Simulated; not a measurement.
# YbClO: the cost of one run

Method: DFT PBE+U (U_eff = 6 eV on Yb 4f), scalar-relativistic, plane waves, PAW.

The runs add the D3(BJ) dispersion term to the functional named.

## Step 1: Starting point

The structure is trigonal, space group R-3m (No. 166). Conventional cell: a = 3.886 Å, b = 3.886 Å, c = 27.726 Å, α = 90.00°, β = 90.00°, γ = 120.00°. Yb (site symmetry 3m) is surrounded by 4 O at 2.28 to 2.34 Å and 3 Cl at 2.77 Å. Cl (site symmetry 3m) is surrounded by 3 Yb at 2.77 Å. O (site symmetry 3m) is surrounded by 4 Yb at 2.28 to 2.34 Å.

Structure file:

```cif
data_structure
_symmetry_space_group_name_H-M 'R-3m:H'
_symmetry_Int_Tables_number 166
_cell_length_a 3.8856
_cell_length_b 3.8856
_cell_length_c 27.7255
_cell_angle_alpha 90.000
_cell_angle_beta 90.000
_cell_angle_gamma 120.000
_cell_volume 362.51
loop_
_atom_site_label
_atom_site_type_symbol
_atom_site_symmetry_multiplicity
_atom_site_Wyckoff_symbol
_atom_site_fract_x
_atom_site_fract_y
_atom_site_fract_z
_atom_site_occupancy
Yb1 Yb 6 c 0.66667 0.33333 0.72001 1
Cl1 Cl 6 c 0.33333 0.66667 0.77842 1
O1 O 6 c 0.33333 0.66667 0.97098 1
```

Starting moments: Yb 1.00 μB.

## Step 2: First run, at the start cell

File input.yaml:

```yaml
crystal:
  lattice:
    - [1.9427879621, 1.1216691529, 9.2418421376]
    - [-1.9427879621, 1.1216691529, 9.2418421376]
    - [0.0, -2.2433383058, 9.2418421376]
  atoms:
    - { symbol: Yb, position: [0.386677, 0.386677, 0.386677], spin: 1.0 }
    - { symbol: Yb, position: [0.613323, 0.613323, 0.613323], spin: 1.0 }
    - { symbol: Cl, position: [0.111755, 0.111755, 0.111755] }
    - { symbol: Cl, position: [0.888245, 0.888245, 0.888245] }
    - { symbol: O, position: [0.304309, 0.304309, 0.304309] }
    - { symbol: O, position: [0.695691, 0.695691, 0.695691] }
basis:
  ecutwfc: 420
  ecutrho_ratio: 4
kpoints:
  mp_grid: { grid: [4, 4, 4] }
hamiltonian:
  xc: pbe
  hubbard: { sites: [{ species: Yb, l: f, u_eff: 6.0 }] }
  dispersion: d3bj
scf:
  occupations: { method: gaussian, width: 0.05 }
output:
  forces: true
  stress: true
  eigenvalues: true
  populations: true
  hubbard: { sites: [{ species: Yb, l: f }] }
magnetization:
  spin_polarized: true
```

Command:

```bash
> dft run input.yaml --threads 8 --pin off --max-ram 22528MiB --backend cpu --events-out ev --progress --plain --runs-dir out
```

Q: Estimate wall time and peak memory on 8 threads of Arm Neoverse V2, shared host.

About 17 s, with a peak of 1.2 GiB.
